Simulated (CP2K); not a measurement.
**PBE0/cc-pVTZ run of CuCl (cuprous chloride)**

What is the vertical ionisation energy of CuCl (cuprous chloride) at PBE0/cc-pVTZ? 

The calculation is run with CP2K 2026.2.

2 further runs of the same task are left out: 2 that didn't finish.

### Step 1. The system as given

The species is CuCl (2 atoms), meant as a singlet with charge 0. As SMILES, `[Cl][Cu]`. The coordinates come from a PBE0-D4/def2-TZVP relaxation.

Bond lengths: Cl1–Cu2 2.076 Å.

### Step 2. A single-point energy at PBE0/cc-pVTZ

Contents of qs.inp:

```
&FORCE_EVAL
 METHOD QS
 &DFT
  BASIS_SET_FILE_NAME ./cc_pvtz.basis
  POTENTIAL_FILE_NAME POTENTIAL
  &QS
   METHOD GAPW
   EPS_DEFAULT 1.0E-10
  &END QS
  &MGRID
   CUTOFF 280
   REL_CUTOFF 50
   NGRIDS 4
  &END MGRID
  &POISSON
   PERIODIC NONE
   POISSON_SOLVER MULTIPOLE
  &END POISSON
  &SCF
   SCF_GUESS ATOMIC
   EPS_SCF 1.0E-07
   MAX_SCF 80
   ADDED_MOS 5
   &DIAGONALIZATION
    ALGORITHM STANDARD
   &END DIAGONALIZATION
   &MIXING
    METHOD DIRECT_P_MIXING
    ALPHA 0.4
   &END MIXING
  &END SCF
  &XC
   &XC_FUNCTIONAL
    &HYB_GGA_XC_PBEH
    &END HYB_GGA_XC_PBEH
   &END XC_FUNCTIONAL
   &HF
    FRACTION 0.25
    &SCREENING
     EPS_SCHWARZ 1.0E-10
    &END SCREENING
    &MEMORY
     MAX_MEMORY 1050
    &END MEMORY
   &END HF
  &END XC
  &PRINT
   &MOMENTS
    PERIODIC F
    REFERENCE COM
    MAX_MOMENT 1
   &END MOMENTS
   &MO ON
    ENERGIES T
    OCCUPATION_NUMBERS T
    NDIGITS 6
    &EACH
     QS_SCF 0
    &END EACH
    ADD_LAST NUMERIC
   &END MO
   &LOWDIN ON
   &END LOWDIN
   &HIRSHFELD OFF
   &END HIRSHFELD
   &MO_MOLDEN ON
    NDIGITS 8
   &END MO_MOLDEN
  &END PRINT
 &END DFT
 &SUBSYS
  &CELL
   ABC 8.8 7.6 7.9
   PERIODIC NONE
  &END CELL
  &COORD
   Cl     0.898300    -0.345200     0.446400
   Cu    -0.868800     0.285000    -0.442400
  &END COORD
  &TOPOLOGY
   &CENTER_COORDINATES
   &END CENTER_COORDINATES
  &END TOPOLOGY
  &KIND Cl
   BASIS_SET cc-pVTZ
   POTENTIAL ALL
   LEBEDEV_GRID 194
   RADIAL_GRID 100
  &END KIND
  &KIND Cu
   BASIS_SET cc-pVTZ
   POTENTIAL ALL
   LEBEDEV_GRID 194
   RADIAL_GRID 100
  &END KIND
 &END SUBSYS
&END FORCE_EVAL

&GLOBAL
 PROJECT qs
 RUN_TYPE ENERGY
 PRINT_LEVEL MEDIUM
&END GLOBAL
```

On the command line:

```console
$ OMP_NUM_THREADS=1 cp2k.psmp -i qs.inp > qs.out 2>&1
```

The log of the run:

```text
CP2K| version string:                                       CP2K version 2026.2
[...]
 GLOBAL| Method name                                                        CP2K
[...]
 GLOBAL| Run type                                                         ENERGY
[...]
 DFT| Spin restricted Kohn-Sham (RKS) calculation                            RKS
 DFT| Multiplicity                                                             1
[...]
 DFT| Charge                                                                   0
[...]
 FUNCTIONAL| HYB_GGA_XC_PBEH:
[...]
 QS| Method:                                                                GAPW
[...]
 QS| Density cutoff [a.u.]:                                                140.0
[...]
 QS| Relative density cutoff [a.u.]:                                        25.0
[...]
                             - Atoms:                                          2
[...]
                             - Spherical basis functions:                    102
[...]
 Number of electrons:                                                         46
[...]
     1 P_Mix/Diag. 0.40E+00  464.8     0.81140394     -2100.4637717031 -2.10E+03
[...]
    19 DIIS/Diag.  0.16E-06    1.2     0.00000008     -2100.4266059016 -4.55E-13
  *** SCF run converged in    19 steps ***
[...]
  Overlap energy of the core charge distribution:               0.00000060064498
  Self energy of the core charge distribution:               -646.46831296620269
  Core Hamiltonian energy:                                  -1566.36669029024506
  Hartree energy:                                             105.80998972728956
  Exchange-correlation energy:                                -14.86322966983350
  Hartree-Fock Exchange energy:                               -23.30160645772922
[...]
                     Mulliken Population Analysis
 #  Atom  Element  Kind  Atomic population                           Net charge
       1     Cl       1         17.504030                             -0.504030
       2     Cu       2         28.495970                              0.504030
 # Total charge                             46.000000                  0.000000
[...]
  Dipole moment [Debye]
    X= -0.4437715E+01 Y=  0.1603984E+01 Z= -0.2252026E+01  Total=      5.2285465
 ENERGY| Total FORCE_EVAL ( QS ) energy [hartree]          -2100.426605901560833
[...]
```

It took 8.1 min on 1 thread of Arm Neoverse V1, shared host; peak memory 0.54 GiB.

### Step 3. The doublet cation at the same level

Contents of molecule.xyz:

```xyz
2

Cl     0.898300    -0.345200     0.446400
Cu    -0.868800     0.285000    -0.442400
```

Contents of calc.inp:

```
&GLOBAL
    PROJECT calc
    RUN_TYPE ENERGY
    PRINT_LEVEL MEDIUM
&END GLOBAL
&FORCE_EVAL
    METHOD QUICKSTEP
    &DFT
        BASIS_SET_FILE_NAME ./cc_pvtz.basis
        POTENTIAL_FILE_NAME POTENTIAL
        CHARGE 1
        MULTIPLICITY 2
        SPIN_POLARIZED T
        ! Quickstep
        &QS
            METHOD GAPW
            EPS_DEFAULT 1.0E-10
        &END QS
        ! real-space grids
        &MGRID
            CUTOFF 280
            REL_CUTOFF 50
            NGRIDS 4
        &END MGRID
        &POISSON
            PERIODIC NONE
            POISSON_SOLVER MULTIPOLE
        &END POISSON
        ! SCF settings
        &SCF
            SCF_GUESS ATOMIC
            EPS_SCF 1.0E-06
            MAX_SCF 50
            &OT
                MINIMIZER DIIS
                PRECONDITIONER FULL_ALL
            &END OT
            &OUTER_SCF
                EPS_SCF 1.0E-06
                MAX_SCF 8
            &END OUTER_SCF
        &END SCF
        ! functional
        &XC
            &XC_FUNCTIONAL
                &HYB_GGA_XC_PBEH
                &END HYB_GGA_XC_PBEH
            &END XC_FUNCTIONAL
            ! exact exchange
            &HF
                FRACTION 0.25
                &SCREENING
                    EPS_SCHWARZ 1.0E-10
                &END SCREENING
                &MEMORY
                    MAX_MEMORY 1050
                &END MEMORY
            &END HF
        &END XC
        ! extra output
        &PRINT
            &MOMENTS
                PERIODIC F
                REFERENCE COM
                MAX_MOMENT 1
            &END MOMENTS
            &MO_CUBES
                NLUMO 5
                NHOMO -1
                WRITE_CUBE F
            &END MO_CUBES
            &LOWDIN ON
            &END LOWDIN
            &HIRSHFELD OFF
            &END HIRSHFELD
        &END PRINT
    &END DFT
    &SUBSYS
        &CELL
            ABC 8.8 7.6 7.9
            PERIODIC NONE
        &END CELL
        &TOPOLOGY
            COORD_FILE_NAME molecule.xyz
            COORD_FILE_FORMAT XYZ
            &CENTER_COORDINATES
            &END CENTER_COORDINATES
        &END TOPOLOGY
        &KIND Cl
            BASIS_SET cc-pVTZ
            POTENTIAL ALL
            LEBEDEV_GRID 194
            RADIAL_GRID 100
        &END KIND
        &KIND Cu
            BASIS_SET cc-pVTZ
            POTENTIAL ALL
            LEBEDEV_GRID 194
            RADIAL_GRID 100
        &END KIND
    &END SUBSYS
&END FORCE_EVAL
```

On the command line:

```console
$ OMP_NUM_THREADS=1 cp2k.psmp calc.inp > calc.out
```

The log of the run:

```text
CP2K| version string:                                       CP2K version 2026.2
[...]
 GLOBAL| Method name                                                        CP2K
[...]
 GLOBAL| Run type                                                         ENERGY
[...]
 DFT| Spin unrestricted (spin-polarized) Kohn-Sham calculation               UKS
 DFT| Multiplicity                                                             2
[...]
 DFT| Charge                                                                   1
[...]
 FUNCTIONAL| HYB_GGA_XC_PBEH:
[...]
 QS| Method:                                                                GAPW
[...]
 QS| Density cutoff [a.u.]:                                                140.0
[...]
 QS| Relative density cutoff [a.u.]:                                        25.0
[...]
                             - Atoms:                                          2
[...]
                             - Spherical basis functions:                    102
[...]
 Number of electrons:                                                         23
[...]
     1 OT DIIS     0.15E+00  470.3     0.23539677     -2045.4686783697 -2.05E+03
[...]
    25 OT DIIS     0.15E+00    2.3     0.00000098     -2100.0616125236 -2.50E-09
  *** SCF run converged in    25 steps ***
[...]
  Overlap energy of the core charge distribution:               0.00000060064498
  Self energy of the core charge distribution:               -646.46831296620269
  Core Hamiltonian energy:                                  -1566.65397160560451
  Hartree energy:                                             106.24665305319904
  Exchange-correlation energy:                                -14.61539449716286
  Hartree-Fock Exchange energy:                               -23.22587477318235
[...]
                     Mulliken Population Analysis
 #  Atom  Element  Kind  Atomic population (alpha,beta) Net charge  Spin moment
       1     Cl       1         8.824224     8.091962     0.083814     0.732262
       2     Cu       2        14.175776    13.908038     0.916186     0.267738
 # Total charge and spin       23.000000    22.000000     1.000000     1.000000
[...]
  Dipole moment [Debye]
    X= -0.2536284E+01 Y=  0.9147788E+00 Z= -0.1285003E+01  Total=      2.9867692
[...]
 WARNING : did not converge in ot_eigensolver
 number of iterations          299  exceeded maximum
 current gradient / target gradient   7.3921232420619102E-004  /    1.0000000000000001E-005
[...]
 WARNING : did not converge in ot_eigensolver
 number of iterations          299  exceeded maximum
 current gradient / target gradient   3.7719221183699184E-004  /    1.0000000000000001E-005
[...]
 HOMO - LUMO gap [eV] :    2.904981
 ENERGY| Total FORCE_EVAL ( QS ) energy [hartree]          -2100.061612523590156
[...]
```

Run time: 11 min. Hardware: 1 thread of Arm Neoverse V1, shared host; peak memory 0.61 GiB.

### Step 4. Summary of results

At PBE0/cc-pVTZ:

| quantity | value |
| --- | --- |
| singlet CuCl: total energy | -2100.42661 Eh |
| singlet CuCl: dipole moment | 5.23 D |
| singlet CuCl: HOMO energy | -7.38 eV |
| singlet CuCl: LUMO energy | -2.80 eV |
| singlet CuCl: HOMO–LUMO gap | 4.58 eV |
| doublet cation: total energy | -2100.06161 Eh |
| doublet cation: HOMO energy (highest over α and β) | -15.45 eV |
| doublet cation: LUMO energy (lowest over α and β) | -12.55 eV |
| doublet cation: ⟨S²⟩ | 0.756 |
| vertical ionisation energy (to the doublet cation) | 9.932 eV |

In words: The vertical ionisation energy comes to 9.93 eV (958 kJ/mol). −ε(HOMO) before ionisation, 7.38 eV, is 2.55 eV below this ionisation energy.
